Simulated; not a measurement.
# ScHg: where the electrons are

Program: an electronic-structure code. Level of theory: DFT PBE, scalar-relativistic, plane waves, PAW. These are calculated values, not measurements.

## 1. The structure to begin with

The structure is cubic, space group Pm-3m (No. 221). Conventional cell: a = 3.480 Å, b = 3.480 Å, c = 3.480 Å, α = 90.00°, β = 90.00°, γ = 90.00°. Sc (site symmetry m-3m) is surrounded by 8 Hg at 3.01 Å. Hg (site symmetry m-3m) has 8 Sc at 3.01 Å as nearest neighbours.

As a file:

```
Sc Hg
1.0
     3.48000    0.00000    0.00000
     0.00000    3.48000    0.00000
     0.00000    0.00000    3.48000
Sc Hg
1 1
Direct
  0.50000 0.50000 0.50000
  0.00000 0.00000 0.00000
```

The structure comes from the Crystallography Open Database.

## 2. The base run

Contents of input.yaml:

```yaml
crystal:
  lattice:
    - [3.48, 0.0, 0.0]
    - [0.0, 3.48, 0.0]
    - [0.0, 0.0, 3.48]
  atoms:
    - { symbol: Sc, position: [0.5, 0.5, 0.5] }
    - { symbol: Hg, position: [0.0, 0.0, 0.0] }
basis:
  ecutwfc: 420
  fft_grid_basis: typed
kpoints:
  mp_grid: { grid: [10, 10, 10] }
hamiltonian:
  xc: pbe
scf:
  occupations: { method: gaussian, width: 0.05 }
output:
  forces: true
  stress: true
  eigenvalues: true
  bader: true
  write_density: true
  volumetric_format: npy
  elf: true
```

Started as:

```console
> dft run input.yaml --threads 1 --pin off --max-ram 2560MiB --backend cpu --events-out ev --progress --plain --runs-dir out
```

**Question.** How long does this run take on 1 thread of Arm Neoverse V2, shared host, and how much memory does it need?

About 8.2 s, with a peak of 0.34 GiB.
